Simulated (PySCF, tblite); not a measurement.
**C₄H₁₃B₂NS: geometry, infrared bands and NMR shifts**

What infrared bands and NMR shifts should C₄H₁₃B₂NS (`CB[C@@H](SC)B(C)N`) show?

The runs use tblite 0.8.0 and PySCF 2.14.0, with density-fitted response routines of our own; the level of theory stands in each step. All values are computed, except where a source is named. Atoms are numbered from 0 throughout.

### 1 The starting structure

21 atoms, charge 0, multiplicity 1; geometry from: force field or distance geometry start.

Bonds of the start (Å): C0–B1 1.58, B1–C2 1.59, C2–S3 1.81, S3–C4 1.81, C2–B5 1.61, B5–C6 1.59, B5–N7 1.52, C0–H8 1.11, C0–H9 1.11, C0–H10 1.12, B1–H11 1.19, C2–H12 1.10, C4–H13 1.11, C4–H14 1.12, C4–H15 1.10, C6–H16 1.11, C6–H17 1.11, C6–H18 1.11, N7–H19 1.04, N7–H20 1.05.

### 2 Optimising the geometry with GFN2-xTB

The job: settings as JSON, then the geometry in Å.

```
{"job": {"kind": "relax", "xc": "GFN2-xTB", "basis": "xTB"}, "charge": 0, "multiplicity": 1}
C      0.898400     2.414600     0.180000
B      0.356300     1.092500     0.859500
C      0.173100    -0.246500     0.016700
S      1.137600    -1.601600     0.726600
C      2.732100    -1.116400     0.010700
B     -1.383800    -0.646400     0.007600
C     -2.184800    -0.677800    -1.365500
N     -2.073600    -0.992400     1.321900
H      1.900000     2.234100    -0.251700
H      0.951100     3.226300     0.940500
H      0.186300     2.719300    -0.625800
H      0.099500     1.087800     2.024900
H      0.475200    -0.059300    -1.025700
H      3.516800    -1.840500     0.312200
H      3.020800    -0.096100     0.360400
H      2.661400    -1.118000    -1.092000
H     -2.165800     0.329600    -1.823400
H     -1.715000    -1.418400    -2.049100
H     -3.239000    -0.975700    -1.171800
H     -2.884200    -0.343400     1.426900
H     -2.471200    -1.954700     1.216700
```

Started as:

```console
OMP_NUM_THREADS=1 python probes_run.py task.json out
```

One launch serves the whole session: the jobs run in the order shown.

Output:

```text
step      E/eV     max force
  0    -647.01044    1.693
  1    -647.20071    0.897
  2    -647.28975    0.445
  3    -647.30232    0.279
  4    -647.31313    0.194
  5    -647.31685    0.194
  6    -647.32475    0.163
  7    -647.32907    0.202
  8    -647.33354    0.144
  9    -647.33622    0.119
 10    -647.33875    0.119
 11    -647.34128    0.194
 12    -647.34405    0.215
 13    -647.34653    0.147
 14    -647.34841    0.086
 15    -647.35001    0.106
 16    -647.35208    0.146
 17    -647.35462    0.160
 18    -647.35682    0.115
 19    -647.35847    0.125
 20    -647.36043    0.139
 21    -647.36491    0.268
 22    -647.37419    0.733
 23    -647.39029    0.697
 24    -647.44400    1.283
 25    -647.53194    1.479
 26    -647.51276    2.571
 27    -647.68761    1.702
 28    -647.76173    1.705
 29    -647.86559    1.382
 30    -648.05870    1.536
 31    -647.89218    5.029
 32    -648.15325    1.068
 33    -648.18478    0.633
 34    -648.22508    0.406
 35    -648.28606    0.415
 36    -648.30426    0.551
 37    -648.32249    0.315
 38    -648.33568    0.271
 39    -648.34615    0.252
 40    -648.35305    0.243
 41    -648.35938    0.343
 42    -648.36445    0.187
 43    -648.36966    0.124
 44    -648.37189    0.103
 45    -648.37486    0.101
 46    -648.37634    0.088
 47    -648.37768    0.084
 48    -648.37874    0.083
 49    -648.37990    0.082
 50    -648.38094    0.073
 51    -648.38182    0.074
 52    -648.38262    0.077
 53    -648.38366    0.092
 54    -648.38524    0.125
 55    -648.38728    0.148
 56    -648.38913    0.126
 57    -648.39046    0.069
 58    -648.39154    0.082
 59    -648.39265    0.085
 60    -648.39371    0.075
 61    -648.39458    0.071
 62    -648.39537    0.077
 63    -648.39626    0.089
 64    -648.39718    0.080
 65    -648.39786    0.049
 66    -648.39828    0.035
 67    -648.39863    0.044
 68    -648.39903    0.053
 69    -648.39948    0.073
 70    -648.39998    0.072
 71    -648.40062    0.066
 72    -648.40152    0.084
 73    -648.40261    0.084
 74    -648.40357    0.071
 75    -648.40430    0.074
 76    -648.40510    0.081
 77    -648.40635    0.109
 78    -648.40811    0.118
 79    -648.40996    0.097
 80    -648.41146    0.089
 81    -648.41288    0.084
 82    -648.41428    0.081
 83    -648.41568    0.112
 84    -648.41686    0.149
 85    -648.41817    0.143
 86    -648.42009    0.132
 87    -648.42327    0.158
 88    -648.42681    0.129
 89    -648.42926    0.195
 90    -648.42881    0.206
 91    -648.43182    0.091
 92    -648.43260    0.093
 93    -648.43383    0.069
 94    -648.43458    0.052
 95    -648.43528    0.050
 96    -648.43589    0.048
 97    -648.43652    0.048
 98    -648.43707    0.041
 99    -648.43762    0.045
100    -648.43807    0.041
101    -648.43844    0.042
102    -648.43885    0.042
103    -648.43940    0.044
104    -648.44002    0.054
105    -648.44049    0.050
106    -648.44077    0.041
107    -648.44098    0.044
108    -648.44131    0.045
109    -648.44182    0.051
110    -648.44246    0.068
111    -648.44309    0.070
112    -648.44370    0.066
113    -648.44445    0.055
114    -648.44540    0.065
115    -648.44655    0.065
116    -648.44730    0.063
117    -648.44789    0.056
118    -648.44838    0.051
119    -648.44898    0.057
120    -648.44959    0.051
121    -648.45010    0.048
122    -648.45055    0.052
123    -648.45117    0.058
124    -648.45193    0.058
125    -648.45290    0.063
126    -648.45378    0.069
127    -648.45463    0.058
128    -648.45523    0.055
129    -648.45587    0.051
130    -648.45644    0.091
131    -648.45702    0.052
132    -648.45759    0.052
133    -648.45812    0.052
134    -648.45866    0.047
135    -648.45950    0.050
136    -648.46010    0.042
137    -648.46041    0.041
138    -648.46064    0.038
139    -648.46083    0.036
140    -648.46106    0.029
141    -648.46135    0.033
142    -648.46170    0.039
143    -648.46215    0.051
144    -648.46274    0.053
145    -648.46345    0.052
146    -648.46414    0.047
147    -648.46467    0.043
148    -648.46510    0.052
149    -648.46554    0.064
150    -648.46607    0.059
151    -648.46672    0.049
152    -648.46697    0.040
153    -648.46718    0.034
154    -648.46740    0.028
155    -648.46758    0.026
156    -648.46776    0.030
157    -648.46790    0.032
158    -648.46804    0.029
159    -648.46817    0.023
160    -648.46832    0.023
161    -648.46849    0.020
162    -648.46864    0.026
163    -648.46875    0.029
164    -648.46886    0.031
165    -648.46899    0.029
166    -648.46918    0.025
167    -648.46939    0.030
168    -648.46957    0.030
169    -648.46974    0.035
170    -648.46991    0.045
171    -648.47010    0.046
172    -648.47026    0.035
173    -648.47037    0.025
174    -648.47045    0.016
175    -648.47050    0.011
176    -648.47053    0.012
177    -648.47055    0.016
178    -648.47058    0.015
179    -648.47061    0.010
180    -648.47065    0.013
181    -648.47070    0.014
182    -648.47076    0.021
183    -648.47083    0.025
184    -648.47095    0.030
185    -648.47112    0.029
186    -648.47131    0.031
187    -648.47148    0.026
188    -648.47159    0.028
189    -648.47168    0.024
190    -648.47175    0.020
191    -648.47180    0.014
192    -648.47184    0.011
193    -648.47185    0.007
```

The steps of the relaxation: (not every step is listed)

```csv
step,energy from step 0 (eV),largest force (eV/Å)
0,0.0000,1.6929
1,-0.1903,0.8970
2,-0.2793,0.4455
3,-0.2919,0.2786
4,-0.3027,0.1937
5,-0.3064,0.1939
6,-0.3143,0.1626
7,-0.3186,0.2024
8,-0.3231,0.1444
26,-0.5023,2.5709
44,-1.3614,0.1032
62,-1.3849,0.0773
80,-1.4010,0.0890
98,-1.4266,0.0406
116,-1.4369,0.0625
134,-1.4482,0.0470
152,-1.4565,0.0396
170,-1.4595,0.0449
188,-1.4611,0.0278
189,-1.4612,0.0239
190,-1.4613,0.0200
191,-1.4614,0.0136
192,-1.4614,0.0112
193,-1.4614,0.0073
```

Close pairs (by a distance rule), those that changed most:

```
  bond  before (Å)  after (Å)  change (Å)
 B5–N7       1.524      1.379      -0.145
N7–H20       1.047      1.006      -0.040
 C2–S3       1.808      1.848      +0.040
N7–H19       1.044      1.007      -0.037
 B1–C2       1.593      1.560      -0.033
C0–H10       1.118      1.087      -0.030
C4–H14       1.117      1.086      -0.030
C6–H18       1.112      1.088      -0.025
```

The end geometry stands in the next job.

### 3 Infrared spectrum with GFN2-xTB

The job: settings as JSON, then the geometry in Å.

```
{"job": {"kind": "ir", "xc": "GFN2-xTB", "basis": "xTB"}, "charge": 0, "multiplicity": 1}
C      0.437366     2.326314    -0.230352
B      0.502252     0.974927     0.573574
C      0.241727    -0.395206    -0.125630
S      1.144220    -1.794505     0.676071
C      2.848103    -1.202728     0.458351
B     -1.350545    -0.642755    -0.054589
C     -2.282614    -0.133135    -1.232866
N     -1.884301    -1.290255     1.039957
H      1.351005     2.904507    -0.092342
H     -0.366354     2.950265     0.160521
H      0.277217     2.211071    -1.299616
H      0.710042     1.007701     1.728653
H      0.543760    -0.418543    -1.175097
H      3.504390    -1.959282     0.876443
H      2.976263    -0.260009     0.982943
H      3.055230    -1.077979    -0.601635
H     -2.026686     0.875262    -1.548256
H     -2.173377    -0.768951    -2.110116
H     -3.336695    -0.139075    -0.963974
H     -1.316950    -1.653255     1.788617
H     -2.862973    -1.497425     1.148873
```

Output:

```text
mode    cm-1     km/mol
  1      37.0      1.43
  2      56.7      4.54
  3      63.6      1.80
  4      74.0      1.01
  5      98.4      1.04
  6     123.8      2.09
  7     140.2      0.25
  8     186.8      1.83
  9     201.3      1.29
 10     225.3      0.28
 11     272.0      0.74
 12     330.8      0.07
 13     396.4      0.70
 14     412.9      0.49
 15     554.1     12.98
 16     627.3     44.78
 17     638.6    125.61
 18     691.8      1.36
 19     726.7      9.51
 20     744.9      5.91
 21     811.5      8.30
 22     825.7     74.76
 23     841.4     12.94
 24     866.0     59.21
 25     881.6     14.28
 26     940.6      2.50
 27     945.5      9.89
 28     977.2     42.16
 29    1010.3     11.97
 30    1062.1     35.12
 31    1121.8    289.86
 32    1142.7    265.94
 33    1216.5     48.04
 34    1315.1      3.51
 35    1381.7     46.10
 36    1386.8     35.11
 37    1396.3     82.37
 38    1452.6      4.51
 39    1456.6      4.48
 40    1489.5      0.43
 41    1493.6      3.94
 42    1501.1      2.56
 43    1505.4      1.67
 44    1535.3    159.58
 45    2608.5    115.93
 46    2932.8     26.91
 47    2995.7     24.64
 48    3011.2     21.58
 49    3012.2     13.95
 50    3015.4     40.94
 51    3022.1     10.24
 52    3028.7     53.48
 53    3034.4     35.92
 54    3041.9     18.69
 55    3055.4      8.71
 56    3476.9      1.71
 57    3515.2      1.10
```

The strongest bands and the atoms that carry them (share of the mass-weighted mode):

```
cm⁻¹  km/mol                                  atoms
 639   125.6  H19 41 %, N7 14 %, H11 14 %, H20 11 %
 826    74.8             H8 15 %, B1 13 %, H19 13 %
 866    59.2   H17 30 %, H18 17 %, C6 15 %, B5 10 %
1122   289.9                      B5 55 %, H12 10 %
1143   265.9            H12 33 %, B1 32 %, H11 17 %
1396    82.4   H17 20 %, B5 19 %, H16 18 %, C6 17 %
1535   159.6            H19 34 %, H20 32 %, N7 22 %
2608   115.9                               H11 92 %
```

### 4 NMR shieldings: PBE0/pcSseg-1

The job, as its differences from that of step 3:

```diff
@@ -1,2 +1,2 @@
-{"job": {"kind": "ir", "xc": "GFN2-xTB", "basis": "xTB"}, "charge": 0, "multiplicity": 1}
+{"job": {"kind": "nmr", "xc": "PBE0", "basis": "pcSseg-1"}, "charge": 0, "multiplicity": 1}
 C      0.437366     2.326314    -0.230352
```

With the program's defaults for keys left out, this is: GIAO PBE0/pcSseg-1 NMR shielding, non-relativistic, gas phase.

Output:

```text
coarse grid: 17264 points
cycle   1  E = -662.3078132301  dE =  5.779e-01  |g| = 5.632e-01  |ddm| = 3.960e+00
cycle   2  E = -662.2978818106  dE =  9.931e-03  |g| = 6.114e-01  |ddm| = 1.023e+00
cycle   3  E = -662.3898888703  dE = -9.201e-02  |g| = 5.987e-02  |ddm| = 5.513e-01
cycle   4  E = -662.3906314599  dE = -7.426e-04  |g| = 2.948e-02  |ddm| = 9.824e-02
cycle   5  E = -662.3908273244  dE = -1.959e-04  |g| = 5.193e-03  |ddm| = 2.626e-02
cycle   6  E = -662.3908337561  dE = -6.432e-06  |g| = 1.965e-03  |ddm| = 8.712e-03
final grid: 159824 points
cycle   7  E = -662.4326314227  dE = -4.411e-05  |g| = 1.191e-02  |ddm| = 3.434e-02
cycle   8  E = -662.4326135015  dE =  1.792e-05  |g| = 1.460e-02  |ddm| = 2.336e-02
cycle   9  E = -662.4326662896  dE = -5.279e-05  |g| = 7.204e-04  |ddm| = 1.417e-02
cycle  10  E = -662.4326664235  dE = -1.339e-07  |g| = 2.065e-04  |ddm| = 1.126e-03
cycle  11  E = -662.4326664329  dE = -9.407e-09  |g| = 6.967e-05  |ddm| = 2.112e-04
cycle  12  E = -662.4326664340  dE = -1.111e-09  |g| = 2.298e-05  |ddm| = 9.389e-05
cycle  13  E = -662.4326664342  dE = -1.287e-10  |g| = 4.844e-06  |ddm| = 2.567e-05
converged SCF energy = -662.4326664342

GIAO shielding tensors (ppm)
atom      isotropic    diamagn.    paramagn.     s11        s22        s33       span
  0 C      169.778     253.874     -84.096    144.810    181.499    183.025     38.215
  1 B       11.018     193.573    -182.554    -65.428    -14.383    112.866    178.295
  2 C      126.712     259.755    -133.043     88.342    132.905    158.890     70.548
  3 S      506.405    1058.661    -552.257    377.607    412.832    728.775    351.167
  4 C      162.155     252.417     -90.262    142.234    158.553    185.679     43.445
  5 B       60.221     191.967    -131.746     25.611     43.003    112.048     86.438
  6 C      180.367     252.480     -72.113    170.010    175.548    195.541     25.531
  7 N      147.736     317.237    -169.501     51.347    183.329    208.532    157.185
  8 H       30.799      29.847       0.952     27.475     28.268     36.655      9.180
  9 H       30.916      30.562       0.354     27.345     29.029     36.373      9.028
 10 H       30.434      33.573      -3.139     27.386     30.751     33.164      5.778
 11 H       23.992      32.191      -8.199     16.869     26.848     28.259     11.390
 12 H       28.375      36.894      -8.519     23.563     28.114     33.448      9.885
 13 H       29.825      28.992       0.833     24.683     26.409     38.384     13.701
 14 H       29.684      31.539      -1.855     24.339     28.579     36.135     11.796
 15 H       29.629      31.395      -1.766     24.981     27.746     36.160     11.180
 16 H       31.213      32.911      -1.698     26.391     30.885     36.362      9.972
 17 H       31.171      30.472       0.699     27.654     28.711     37.149      9.495
 18 H       31.691      30.212       1.478     27.298     29.554     38.220     10.922
 19 H       27.123      32.518      -5.395     20.419     28.396     32.554     12.135
 20 H       27.536      30.006      -2.470     22.694     24.853     35.060     12.366
```

Run time: 43 s. Hardware: 1 thread of Arm Neoverse V2, shared host; peak memory 0.96 GiB.

The references, computed at this level on geometries of the same kind, shield at (ppm): ¹H TMS 31.72, ¹³C TMS 186.9, ¹⁵N NH3 267.7, ¹¹B BF3·OEt2 100.1, ³³S CS2 504. Their shielding less the atom's gives the shift. The references are single molecules in the gas phase, so shifts against H2O, NH3, PH3, H3PO4 or CFCl3 are not on the usual liquid scales and can be off by tens of ppm. Atoms listed in one row are averaged.

| atoms | environment | σ (ppm) | δ (ppm) | δ scaled to CDCl3 |
| --- | --- | --- | --- | --- |
| C2 | sp3 CH bonded to 2 B and S | 126.7 | 60.2 | 52.4 |
| C4 | methyl carbon bonded to S | 162.2 | 24.8 | 17.9 |
| C0 | methyl carbon bonded to B | 169.8 | 17.1 | 14.8 |
| C6 | methyl carbon bonded to B | 180.4 | 6.6 | 4.5 |
| H11 | hydrogen on a boron bonded to 2 C | 23.99 | 7.72 | – |
| H19, H20 | hydrogen on a nitrogen bonded to B | 27.33 | 4.39 | – |
| H12 | hydrogen on an sp3 CH bonded to 2 B and S | 28.37 | 3.34 | 3.26 |
| H13, H14, H15 | hydrogen on a methyl carbon bonded to S | 29.71 | 2.00 | 1.99 |
| H8, H9, H10 | hydrogen on a methyl carbon bonded to B | 30.72 | 1.00 | 1.05 |
| H16, H17, H18 | hydrogen on a methyl carbon bonded to B | 31.36 | 0.36 | 0.44 |
| B1 | boron bonded to 2 C, H | 11.0 | 89.0 | – |
| B5 | boron bonded to 2 C, N | 60.2 | 39.8 | – |
| S3 | sulfide sulfur | 506 | -3 | – |
| N7 | nitrogen bonded to B, 2 H | 147.7 | 120.0 | – |

The scaled column applies a straight-line fit of computed shieldings to shifts measured in CDCl3, with any fitted terms for Cl, Br or S neighbours (root-mean-square error 0.16 ppm for H, 1.9 ppm for C).

The run also stored atomic charges by several schemes (e):

| atoms | Mulliken | IAO | Hirshfeld | ESP fit |
| --- | --- | --- | --- | --- |
| C0 | -0.52 | -0.58 | -0.19 | -0.62 |
| B1 | 0.29 | 0.19 | 0.16 | 0.66 |
| C2 | -0.71 | -0.45 | -0.17 | -0.66 |
| S3 | -0.07 | 0.06 | -0.02 | -0.18 |
| C4 | -0.37 | -0.50 | -0.12 | -0.44 |
| B5 | 0.49 | 0.29 | 0.17 | 0.66 |
| C6 | -0.51 | -0.57 | -0.20 | -0.66 |
| N7 | -0.42 | -0.52 | -0.23 | -0.89 |

Mayer bond orders: C0–B1 1.06, B1–C2 0.96, C2–S3 1.00, S3–C4 1.00, C2–B5 0.84, B5–C6 1.04, B5–N7 1.40.

### 5 Summary of results

| quantity | value |
| --- | --- |
| strongest single infrared mode (GFN2-xTB) | 1122 cm⁻¹, 290 km/mol |
| zero-point energy (GFN2-xTB) | 107.1 kcal/mol |
| ¹³C shifts against TMS (PBE0/pcSseg-1) | 60.2, 24.8, 17.1, 6.6 ppm |
| ¹H shifts against TMS (PBE0/pcSseg-1, means over atoms taken as alike) | 7.72, 4.39, 3.34, 2.00, 1.00, 0.36 ppm |
| ¹¹B shifts against BF3·OEt2 (PBE0/pcSseg-1) | 89.0, 39.8 ppm |
| ³³S shifts against CS2 (PBE0/pcSseg-1) | -3 ppm |
| ¹⁵N shifts against NH3 (PBE0/pcSseg-1) | 120.0 ppm |

**Reading.** The optimisation took 193 steps and gained 1.461 eV; among the close pairs (by a distance rule), B5–N7 changed most, from 1.524 to 1.379 Å. All 57 modes are real, so the xTB geometry is a minimum. The strongest single mode, at 1122 cm⁻¹, moves mainly B5. Unscaled tight-binding wavenumbers are off by several per cent, some by more. Its intensities can rank the bands wrongly. At PBE0/pcSseg-1: The widest tensor belongs to S3: span 351 ppm, with a paramagnetic part of -552 ppm.
